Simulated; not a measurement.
# CH6FGeN: rigid scan of one bond length, by script

How does the energy of CH6FGeN change as one bond is stretched? Wanted for CH6FGeN: a rigid scan of one bond length. SMILES: [NH2][GeH2][CH2]F.

Computed with the Python package of the program. Level of theory: Hartree-Fock/def2-SVP.

**1. The structure**

Bond lengths: N1–Ge2 1.864 Å, Ge2–C3 1.944 Å, C3–F4 1.381 Å, N1–H5 1.044 Å, N1–H6 1.044 Å, Ge2–H7 1.550 Å, Ge2–H8 1.550 Å, C3–H9 1.109 Å, C3–H10 1.109 Å. Angles (14 of 15 angles, heavy atoms first): N1–Ge2–C3 109.5°, Ge2–C3–F4 109.5°, N1–Ge2–H7 109.5°, N1–Ge2–H8 109.5°, C3–Ge2–H7 109.4°, C3–Ge2–H8 109.4°, Ge2–N1–H5 106.7°, Ge2–N1–H6 106.7°, Ge2–C3–H9 109.4°, Ge2–C3–H10 109.4°, F4–C3–H9 109.5°, F4–C3–H10 109.5°, H7–Ge2–H8 109.6°, H5–N1–H6 106.8°.

The script holds or builds the structure itself.

**2. The script**

The input, scan_ch6fgen.py:

```python
'''Potential curve of CH6FGeN along one bond.'''

from dataclasses import dataclass
import warnings

import dft
import numpy as np


@dataclass(frozen=True)
class RunConfig:
    basis_set: str = 'def2-SVP'
    functional: str = 'hf'


cfg = RunConfig()

warnings.simplefilter('ignore', dft.DeckWarning)

geometry_ang = [
    ('N', [1.7216, 0.6366, 0.2571]),
    ('Ge', [0.4581, -0.6524, -0.209]),
    ('C', [-1.3282, 0.0875, -0.0031]),
    ('F', [-2.2647, -0.8676, -0.3484]),
    ('H', [1.5433, 1.4658, -0.3523]),
    ('H', [1.5044, 0.9299, 1.2357]),
    ('H', [0.6142, -1.8867, 0.7153]),
    ('H', [0.6731, -1.077, -1.684]),
    ('H', [-1.4399, 0.9716, -0.6638]),
    ('H', [-1.482, 0.3923, 1.0524]),
]
geometry = dft.Crystal.molecule()
for symbol, xyz in geometry_ang:
    geometry = geometry.atom(symbol, xyz)

symbols = [site.symbol for site in geometry.cartesian_sites]
start = np.array([site.position_ang for site in geometry.cartesian_sites])
axis = (start[4] - start[0]) / np.linalg.norm(start[4] - start[0])
moving = [4]
lengths, energies = [0.89, 0.96, 1.04, 1.15, 1.31, 1.57, 1.88, 2.3], []
for length in lengths:
    xyz = start.copy()
    xyz[moving] += (length - np.linalg.norm(start[4] - start[0])) * axis
    point = dft.Crystal.molecule()
    for symbol, place in zip(symbols, xyz):
        point = point.atom(symbol, place.tolist())
    calculation = (
        point.calculation()
        .basis(gaussian=cfg.basis_set)
        .functional(cfg.functional)
        .spin('collinear')
    )
    rep = calculation.run(threads=1).report
    energies.append(rep['free_energy_ev'])
    print(f'r = {length:6.3f} A  E = {energies[-1]:.5f} eV  <S^2> = {abs(rep["mean_field"]["state"]["spin_squared"]):.3f}')

print('energy above the lowest point (eV):', [round(e - min(energies), 3) for e in energies])
```

**3. The calls as engine input**

The package turns the script's settings into the engine's input (first run):

```yaml
crystal:
  periodic: [false, false, false]
  atoms:
    - { symbol: "N", position_ang: [1.7216, 0.6366, 0.2571] }
    - { symbol: Ge, position_ang: [0.4581, -0.6524, -0.209] }
    - { symbol: C, position_ang: [-1.3282, 0.0875, -0.0031] }
    - { symbol: F, position_ang: [-2.2647, -0.8676, -0.3484] }
    - { symbol: H, position_ang: [1.5696564236361994, 1.3432271089223968, -0.26221808993886714] }
    - { symbol: H, position_ang: [1.5044, 0.9299, 1.2357] }
    - { symbol: H, position_ang: [0.6142, -1.8867, 0.7153] }
    - { symbol: H, position_ang: [0.6731, -1.077, -1.684] }
    - { symbol: H, position_ang: [-1.4399, 0.9716, -0.6638] }
    - { symbol: H, position_ang: [-1.482, 0.3923, 1.0524] }
basis:
  gaussian:
    orbitals: def2-SVP
hamiltonian:
  xc: hf
magnetization:
  spin_polarized: true
```

**4. The run**

The run is started by

```
python scan_ch6fgen.py
```

The program printed:

```text
r =  0.890 A  E = -61774.35413 eV  <S^2> = 0.000
r =  0.960 A  E = -61774.73179 eV  <S^2> = 0.000
r =  1.040 A  E = -61774.77124 eV  <S^2> = 0.000
r =  1.150 A  E = -61774.42588 eV  <S^2> = 0.000
r =  1.310 A  E = -61773.54168 eV  <S^2> = 0.000
r =  1.570 A  E = -61772.00363 eV  <S^2> = 0.299
r =  1.880 A  E = -61771.33613 eV  <S^2> = 0.783
r =  2.300 A  E = -61771.18262 eV  <S^2> = 0.956
energy above the lowest point (eV): [0.417, 0.039, 0.0, 0.345, 1.23, 2.768, 3.435, 3.589]
```

Wall time 41 s (1 thread of Arm Neoverse V1, shared host); peak memory 0.35 GiB.

**5. Inputs of later runs**

The engine's inputs for some of the other runs:

Run 2, against run 1:

```diff
@@ -8 +8 @@
-    - { symbol: H, position_ang: [1.5696564236361994, 1.3432271089223968, -0.26221808993886714] }
+    - { symbol: H, position_ang: [1.5577058052705073, 1.3988045219837089, -0.3030633329677668] }
```

Run 5, against run 1:

```diff
@@ -8 +8 @@
-    - { symbol: H, position_ang: [1.5696564236361994, 1.3432271089223968, -0.26221808993886714] }
+    - { symbol: H, position_ang: [1.4979527134420463, 1.6766915872902695, -0.507289548112265] }
```

Run 7, against run 1:

```diff
@@ -8 +8 @@
-    - { symbol: H, position_ang: [1.5696564236361994, 1.3432271089223968, -0.26221808993886714] }
+    - { symbol: H, position_ang: [1.40064053532141, 2.129250522218096, -0.8398865270618764] }
```

**6. The engine's runs**

One row for each of the 8 runs:

```tsv
run	distance (Å)	energy from run 3 (eV)	<S²>	SCF cycles	CPU time (s)
1	0.89	0.4171	0.00	12	2.3
2	0.96	0.0395	0.00	12	2.4
3	1.04	0.0000	0.00	12	2.4
4	1.15	0.3454	0.00	12	2.4
5	1.31	1.2296	0.00	13	2.5
6	1.57	2.7676	0.30	35	6.1
7	1.88	3.4351	0.78	69	8.4
8	2.30	3.5886	0.96	155	14
```

**7. Summary of results**

```
                  quantity     value
             runs compared         8
           range of energy  3.589 eV
lowest point, distance (Å)      1.04
```

**Reading.** The lowest point, at 1.04, lies inside the range. The ends stand 0.417 and 3.59 eV above it. The distance scanned is the script's pair 0, 4. <S²> moves from 0.00 to 0.96: along the scan the mean field breaks spin symmetry. In CPU time, run 8 (distance 2.30) cost about 6.1 times as much as run 1 (distance 0.89). Caveats:
- The rest of the molecule is held rigid at a force-field or estimated start geometry, and the basis set is modest; single-reference methods fail as a bond breaks.
